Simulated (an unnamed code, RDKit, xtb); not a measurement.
# Isomers of C4H11NSi, a sample narrowed down, part 2 of 2

Which of a sample of isomers of C4H11NSi is the most stable in the gas at 298.15 K, and what are its properties? The sample is small against all isomers, and the most stable one of this formula need not be in it.

xtb, the unnamed code and PySCF; isolated molecules.

### 6 Ranking at B3LYP/def2-SVP

```tsv
label	spin	r2SCAN-D4/def2-SVP (kcal/mol)	B3LYP/def2-SVP, relaxed (kcal/mol)	time
c728b	singlet	0.0	0.0	30 s
c890c	singlet	2.7	0.1	34 s
c554a	singlet	10.2	6.4	29 s
c826c	singlet	13.8	13.3	27 s
c067a	singlet	16.5	13.4	20 s
c631b	singlet	16.8	14.4	30 s
```

c728b: Some bond lengths: C1–C2 1.527 Å, C2–C3 1.570 Å, C2–N5 1.474 Å, C3–Si6 1.904 Å, C4–Si6 1.884 Å, N5–Si6 1.736 Å, C1–H7 1.103 Å, C1–H8 1.103 Å, C1–H9 1.104 Å, C2–H10 1.110 Å, C3–H11 1.101 Å, C3–H12 1.100 Å, Si6–H13 1.501 Å, C4–H14 1.104 Å, C4–H15 1.102 Å, C4–H16 1.103 Å. Some angles: C1–C2–C3 114.7°, C1–C2–N5 114.0°, C3–C2–N5 97.9°, C2–C3–Si6 87.2°, C2–N5–Si6 96.9°, C3–Si6–C4 118.9°, C3–Si6–N5 78.0°, C4–Si6–N5 117.9°, C1–C2–H10 108.1°, C3–C2–H10 110.3°.

c890c: Bond lengths: C1–C2 1.341 Å, C3–C4 1.536 Å, C2–Si6 1.878 Å, C3–Si6 1.893 Å, N5–Si6 1.745 Å, C1–H7 1.097 Å, C1–H8 1.097 Å, C2–H9 1.099 Å, Si6–H10 1.504 Å, N5–H11 1.017 Å, N5–H12 1.017 Å, C3–H13 1.107 Å, C3–H14 1.105 Å, C4–H15 1.103 Å, C4–H16 1.103 Å, C4–H17 1.102 Å. Some angles: C1–C2–Si6 123.8°, C4–C3–Si6 115.6°, C2–Si6–C3 113.1°, C2–Si6–N5 107.5°, C3–Si6–N5 107.3°, C1–C2–H9 117.7°, Si6–C2–H9 118.4°, C2–C1–H7 122.5°, C2–C1–H8 121.7°, C3–C4–H15 111.4°.

c554a: Bond lengths: C1–C2 1.336 Å, C2–C3 1.504 Å, C3–C4 1.543 Å, C4–Si6 1.890 Å, N5–Si6 1.743 Å, C1–H7 1.096 Å, C1–H8 1.094 Å, C2–H9 1.099 Å, C3–H10 1.104 Å, C3–H11 1.106 Å, C4–H12 1.105 Å, C4–H13 1.107 Å, Si6–H14 1.502 Å, Si6–H15 1.494 Å, N5–H16 1.017 Å, N5–H17 1.016 Å. Some angles: C1–C2–C3 125.7°, C2–C3–C4 113.3°, C3–C4–Si6 115.0°, C4–Si6–N5 109.5°, C1–C2–H9 118.7°, C3–C2–H9 115.6°, C2–C1–H7 121.5°, C2–C1–H8 121.7°, C2–C3–H10 109.5°, C2–C3–H11 109.3°.

c826c: Some bond lengths: C2–C3 1.509 Å, C2–C4 1.509 Å, C3–C4 1.508 Å, C2–N5 1.436 Å, C1–Si6 1.883 Å, N5–Si6 1.748 Å, C1–H7 1.103 Å, C1–H8 1.102 Å, C1–H9 1.102 Å, Si6–H10 1.503 Å, Si6–H11 1.493 Å, N5–H12 1.018 Å, C2–H13 1.102 Å, C3–H14 1.094 Å, C3–H15 1.094 Å, C4–H16 1.093 Å. Some angles: C2–C3–C4 60.0°, C3–C2–C4 59.9°, C3–C2–N5 118.8°, C4–C2–N5 118.7°, C2–C4–C3 60.0°, C2–N5–Si6 124.2°, C1–Si6–N5 108.2°, C2–C3–H14 116.5°, C2–C3–H15 118.4°, C4–C3–H14 117.3°.

### 7 Are they minima? Harmonic frequencies

The lowest few in one piece go on as finalists (c826c, c067a, c631b drop out). In this search the thermal terms come from GFN2-xTB at its own nearest minimum. The first, c728b:

The input, start.xyz:

```xyz
17
c728b
C     -2.424309     0.614729    -0.732754
C     -0.980163     0.144593    -0.569808
C      0.103064     1.247006    -0.844851
C      2.515974    -0.599404    -2.032530
N     -0.546003    -0.824741    -1.591814
Si     0.779919     0.108579    -2.213288
H     -2.689929     1.354569     0.041022
H     -2.576655     1.073788    -1.723673
H     -3.126584    -0.231624    -0.641600
H     -0.863438    -0.263586     0.455380
H     -0.329303     2.206249    -1.167410
H      0.767482     1.435855     0.011656
H      0.660517     0.593075    -3.629146
H      3.272246     0.159516    -2.297444
H      2.708315    -0.940388    -1.002882
H      2.663430    -1.457517    -2.710411
H     -1.033624    -1.697857    -1.748354
```

On the command line:

```console
$ xtb start.xyz --gfn 2 --ohess tight
```

Log, shortened:

```text
* xtb version 6.7.1
[...]
          :  # basis functions                  41          :
[...]
          :  # electrons                        36          :
[...]
          :  Hamiltonian                  GFN2-xTB          :
[...]
          :  net charge                          0          :
          :  unpaired electrons                  0          :
[...]
   *** convergence criteria satisfied after 13 iterations ***
[...]
   *** GEOMETRY OPTIMIZATION CONVERGED AFTER 18 ITERATIONS ***
[...]
   *** convergence criteria satisfied after 3 iterations ***
[...]
         ::                     SUMMARY                     ::
         :::::::::::::::::::::::::::::::::::::::::::::::::::::
         :: total energy             -18.819193026655 Eh    ::
         :: gradient norm              0.000137552151 Eh/a0 ::
         :: HOMO-LUMO gap              4.775515457547 eV    ::
         ::.................................................::
         :: SCC energy               -19.079786989123 Eh    ::
         :: -> isotropic ES            0.028568116653 Eh    ::
         :: -> anisotropic ES          0.007597531163 Eh    ::
         :: -> anisotropic XC          0.007388228259 Eh    ::
         :: -> dispersion             -0.010858083437 Eh    ::
         :: repulsion energy           0.260593962469 Eh    ::
         :: add. restraining           0.000000000000 Eh    ::
         :: total charge              -0.000000000000 e     ::
         :::::::::::::::::::::::::::::::::::::::::::::::::::::
[...]
        18        2.0000           -0.3571032              -9.7173 (HOMO)
        19                         -0.1816057              -4.9417 (LUMO)
[...]
molecular dipole:
                 x           y           z       tot (Debye)
 q only:        0.014      -0.007      -0.334
   full:       -0.101      -0.095      -0.145       0.510
molecular quadrupole (traceless):
[...]
          | TOTAL ENERGY              -18.819193026667 Eh   |
          | TOTAL ENTHALPY            -18.666892845350 Eh   |
          | TOTAL FREE ENERGY         -18.708370821860 Eh   |
          | GRADIENT NORM               0.000137624933 Eh/α |
[...]
```

### 8 Thermal terms of the finalists

As xtb prints them, at 298.15 K, with its own treatment of low modes:

```tsv
label	SMILES	spin	lowest mode (cm⁻¹)	zero-point (kcal/mol)	G − E (kcal/mol)
c728b	C[C@@H]1C[Si@@H](C)N1	singlet	82	89.8	69.5
c890c	C=C[Si@H](N)CC	singlet	15	88.1	66.6
c554a	C=CCC[SiH2]N	singlet	50	87.1	65.8
```

### 9 The final energy

Each finalist gets a single point at CCSD(T)/def2-SVP + MP2/def2-TZVPP - MP2/def2-SVP.

c728b, CCSD(T)/def2-SVP:

The input, input.yaml:

```yaml
basis:
  gaussian:
    orbitals: def2-SVP
crystal:
  periodic: [false, false, false]
  atoms:
    - {symbol: C, position_ang: [-2.424309, 0.614729, -0.732754]}
    - {symbol: C, position_ang: [-0.980163, 0.144593, -0.569808]}
    - {symbol: C, position_ang: [0.103064, 1.247006, -0.844851]}
    - {symbol: C, position_ang: [2.515974, -0.599404, -2.032530]}
    - {symbol: N, position_ang: [-0.546003, -0.824741, -1.591814]}
    - {symbol: Si, position_ang: [0.779919, 0.108579, -2.213288]}
    - {symbol: H, position_ang: [-2.689929, 1.354569, 0.041022]}
    - {symbol: H, position_ang: [-2.576655, 1.073788, -1.723673]}
    - {symbol: H, position_ang: [-3.126584, -0.231624, -0.641600]}
    - {symbol: H, position_ang: [-0.863438, -0.263586, 0.455380]}
    - {symbol: H, position_ang: [-0.329303, 2.206249, -1.167410]}
    - {symbol: H, position_ang: [0.767482, 1.435855, 0.011656]}
    - {symbol: H, position_ang: [0.660517, 0.593075, -3.629146]}
    - {symbol: H, position_ang: [3.272246, 0.159516, -2.297444]}
    - {symbol: H, position_ang: [2.708315, -0.940388, -1.002882]}
    - {symbol: H, position_ang: [2.663430, -1.457517, -2.710411]}
    - {symbol: H, position_ang: [-1.033624, -1.697857, -1.748354]}
correlation:
  method: ccsd_t
  frozen_orbitals: {H: 0, Si: 5, "N": 1, C: 1}
```

On the command line:

```console
$ dft run input.yaml --threads 4 --pin off --max-ram 7830MiB --events-out events.jsonl --progress --plain --runs-dir runs
```

Log, shortened:

```text
Warning: RAYON_NUM_THREADS=4 ignored (pool sized by the plan → 4); use --threads N
Functional definition: HF
  name "HF"
[...]
1470 factors; integrals over basis functions are off by at most 1.1e-3 eV
[...]
mean field -13633.56696464 eV, -501.0243447871 hartree, gradient 2.5e-6 eV, S^2 0.000000; 0 other end points of the search recorded, 0 dependent functions left out
10 core orbitals not correlated: weight in the atoms' cores, before any rotation towards them, 1.000 or more for the frozen orbitals, at most 0.000 for the correlated occupied ones
reference -13633.56696464 eV, -501.0243447871 hartree; 18, 18 occupied and 115, 115 virtual orbitals, 1470 factors
second order -22.71395034 eV of doubles, -0.00000000 eV of singles
cycle   1  -23.96205787 eV  change    -1.2e0 eV  update   9.9e-2
[...]
cycle   9  -24.69605195 eV  change    7.8e-6 eV  update   1.3e-5
perturbative correction -0.76671066 eV, -0.0281760971 hartree
Total energy: -13659.02972725 eV, -501.9600840537 hartree
```

Wall time 24 s (4 threads of Arm Neoverse V1, shared host); peak memory 1.2 GiB.

### 10 c728b at MP2/def2-TZVPP

input.yaml: that of step 9 with these lines changed.

```diff
@@ -1,4 +1 @@
-basis:
-  gaussian:
-    orbitals: def2-SVP
 crystal:
@@ -23,4 +20,7 @@
     - {symbol: H, position_ang: [-1.033624, -1.697857, -1.748354]}
+basis:
+  gaussian:
+    orbitals: def2-TZVPP
 correlation:
-  method: ccsd_t
+  method: mp2
   frozen_orbitals: {H: 0, Si: 5, "N": 1, C: 1}
```

On the command line:

```console
$ dft run input.yaml --threads 4 --pin off --max-ram 7830MiB --events-out events.jsonl --progress --plain --runs-dir runs
```

Log:

```text
Warning: RAYON_NUM_THREADS=4 ignored (pool sized by the plan → 4); use --threads N
Functional definition: HF
  name "HF"
  exchange = exact_x
  correlation = 0
2027 factors; integrals over basis functions are off by at most 1.1e-3 eV
mean field evaluation 1: about -13636.7439 eV, gradient 4.8e1 eV
mean field evaluation 2: about -13637.0406 eV, gradient 4.8e1 eV
mean field evaluation 4: about -13642.7504 eV, gradient 5.4e0 eV
mean field evaluation 8: about -13642.8478 eV, gradient 2.5e-1 eV
mean field evaluation 16: about -13642.8482 eV, gradient 1.5e-6 eV
mean field -13642.84819724 eV, -501.3654237939 hartree, gradient 1.5e-6 eV, S^2 0.000000; 0 other end points of the search recorded, 0 dependent functions left out
10 core orbitals not correlated: weight in the atoms' cores, before any rotation towards them, 1.000 or more for the frozen orbitals, at most 0.000 for the correlated occupied ones
reference -13642.84819724 eV, -501.3654237939 hartree; 18, 18 occupied and 323, 323 virtual orbitals, 2027 factors
second order -27.97380921 eV of doubles, -0.00000000 eV of singles
Total energy: -13670.82200645 eV, -502.3934423211 hartree
```

Run time: 8.4 s. Hardware: 4 threads of Arm Neoverse V1, shared host; peak memory 1.2 GiB.

### 11 c890c at CCSD(T)/def2-SVP

The input, input.yaml:

```yaml
crystal:
  periodic: [false, false, false]
  atoms:
    - symbol: C
      position_ang: [2.982297, 0.956768, 0.157113]
    - symbol: C
      position_ang: [1.950232, 0.100379, 0.155674]
    - symbol: C
      position_ang: [-0.649674, -0.043563, -1.611569]
    - symbol: C
      position_ang: [-0.669411, -1.572787, -1.750923]
    - symbol: N
      position_ang: [-0.727535, -0.032732, 1.318900]
    - symbol: Si
      position_ang: [0.156965, 0.624027, -0.034273]
    - symbol: H
      position_ang: [4.022774, 0.624895, 0.257763]
    - symbol: H
      position_ang: [2.833702, 2.038788, 0.056010]
    - symbol: H
      position_ang: [2.173662, -0.970190, 0.268371]
    - symbol: H
      position_ang: [0.167726, 2.124503, -0.130978]
    - symbol: H
      position_ang: [-1.742113, 0.033797, 1.326182]
    - symbol: H
      position_ang: [-0.366015, 0.105579, 2.258895]
    - symbol: H
      position_ang: [-1.681074, 0.356264, -1.648326]
    - symbol: H
      position_ang: [-0.130237, 0.418690, -2.470571]
    - symbol: H
      position_ang: [0.351630, -1.986470, -1.796390]
    - symbol: H
      position_ang: [-1.192568, -1.894205, -2.666893]
    - symbol: H
      position_ang: [-1.171939, -2.047431, -0.893157]
basis:
  gaussian: {orbitals: def2-SVP}
correlation: {method: ccsd_t, frozen_orbitals: {H: 0, Si: 5, "N": 1, C: 1}}
```

On the command line:

```console
$ dft run input.yaml --threads 4 --pin off --max-ram 7830MiB --events-out events.jsonl --progress --plain --runs-dir runs
```

Log, shortened:

```text
Warning: RAYON_NUM_THREADS=4 ignored (pool sized by the plan → 4); use --threads N
Functional definition: HF
  name "HF"
[...]
1468 factors; integrals over basis functions are off by at most 1.6e-3 eV
[...]
mean field -13633.70601252 eV, -501.0294547021 hartree, gradient 1.6e-6 eV, S^2 0.000000; 0 other end points of the search recorded, 0 dependent functions left out; unrestricted orbitals would lower it
10 core orbitals not correlated: weight in the atoms' cores, before any rotation towards them, 1.000 or more for the frozen orbitals, at most 0.000 for the correlated occupied ones
reference -13633.70601252 eV, -501.0294547021 hartree; 18, 18 occupied and 115, 115 virtual orbitals, 1468 factors
second order -22.47244696 eV of doubles, -0.00000000 eV of singles
cycle   1  -23.77598357 eV  change    -1.3e0 eV  update   1.0e-1
[...]
cycle   8  -24.54215353 eV  change   -6.3e-6 eV  update   3.7e-5
perturbative correction -0.76823205 eV, -0.0282320070 hartree
Total energy: -13659.01639809 eV, -501.9595942161 hartree
```

Run time: 23 s. Hardware: 4 threads of Arm Neoverse V1, shared host; peak memory 1.2 GiB.

For c890c the log finds that unrestricted Hartree-Fock orbitals lie lower, a sign to watch the closed-shell reference there.

### 12 The ranking

Energies in kcal/mol from c890c; G adds the thermal terms to the CCSD(T)/def2-SVP + MP2/def2-TZVPP - MP2/def2-SVP energy. The columns left of the relaxed level are at the tight-binding geometries.

```tsv
label	SMILES	spin	GFN2-xTB	HF/STO-3G	r2SCAN-D4/def2-SVP	B3LYP/def2-SVP	HF/def2-SVP	MP2/def2-SVP	CCSD(T)/def2-SVP + MP2/def2-TZVPP - MP2/def2-SVP	G	share at equilibrium	T1
c890c	C=C[Si@H](N)CC	singlet	0.0	0.0	0.0	0.0	0.0	0.0	0.0	0.0	100.0 %	0.010
c728b	C[C@@H]1C[Si@@H](C)N1	singlet	-21.1	-23.4	-2.7	-0.1	3.2	-2.4	1.9	4.8	< 0.1 %	0.009
c554a	C=CCC[SiH2]N	singlet	-9.1	9.2	7.5	6.3	6.6	6.3	8.2	7.4	< 0.1 %	0.010
```

Lowest found: c890c, `C=C[Si@H](N)CC`, a singlet. Bond lengths: C1–C2 1.341 Å, C3–C4 1.536 Å, C2–Si6 1.878 Å, C3–Si6 1.893 Å, N5–Si6 1.745 Å, C1–H7 1.097 Å, C1–H8 1.097 Å, C2–H9 1.099 Å, Si6–H10 1.504 Å, N5–H11 1.017 Å, N5–H12 1.017 Å, C3–H13 1.107 Å, C3–H14 1.105 Å, C4–H15 1.103 Å, C4–H16 1.103 Å, C4–H17 1.102 Å. Some angles: C1–C2–Si6 123.8°, C4–C3–Si6 115.6°, C2–Si6–C3 113.1°, C2–Si6–N5 107.5°, C3–Si6–N5 107.3°, C1–C2–H9 117.7°, Si6–C2–H9 118.4°, C2–C1–H7 122.5°, C2–C1–H8 121.7°, C3–C4–H15 111.4°.

```xyz
17

C     2.9823    0.9568    0.1571
C     1.9502    0.1004    0.1557
C    -0.6497   -0.0436   -1.6116
C    -0.6694   -1.5728   -1.7509
N    -0.7275   -0.0327    1.3189
Si    0.1570    0.6240   -0.0343
H     4.0228    0.6249    0.2578
H     2.8337    2.0388    0.0560
H     2.1737   -0.9702    0.2684
H     0.1677    2.1245   -0.1310
H    -1.7421    0.0338    1.3262
H    -0.3660    0.1056    2.2589
H    -1.6811    0.3563   -1.6483
H    -0.1302    0.4187   -2.4706
H     0.3516   -1.9865   -1.7964
H    -1.1926   -1.8942   -2.6669
H    -1.1719   -2.0474   -0.8932
```

### 13 What came out

The summary covers parts 1 to 2.

```
                                 quantity                                                                     value
                   lowest structure found                                                   C=C[Si@H](N)CC, singlet
                            next finalist                  C[C@@H]1C[Si@@H](C)N1, singlet, 4.8 kcal/mol higher in G
share at equilibrium, among the finalists                                                                   100.0 %
                                   funnel  48 starts, 42 minima at GFN2-xTB, 19 screening runs, 6 relaxed, 3 ranked
```

**Reading.** The search ends on `C=C[Si@H](N)CC`. Among the finalists first place is clear (4.8 kcal/mol); structures outside the list aren't covered. HF/def2-SVP already puts its bonding pattern lowest among the structures in one piece; GFN2-xTB favours the singlet CCN1CC[SiH2]1 (c631b, not a finalist); HF/STO-3G, r2SCAN-D4/def2-SVP, B3LYP/def2-SVP and MP2/def2-SVP favour the singlet C[C@@H]1C[Si@@H](C)N1. 15 minima inside the window were never screened. The search is not exhaustive (a finite list of starts, one conformer a finalist), so a lower isomer can't be ruled out. Only 14 drawn patterns were tried, so whole families of isomers are missing, and the result ranks this sample alone.
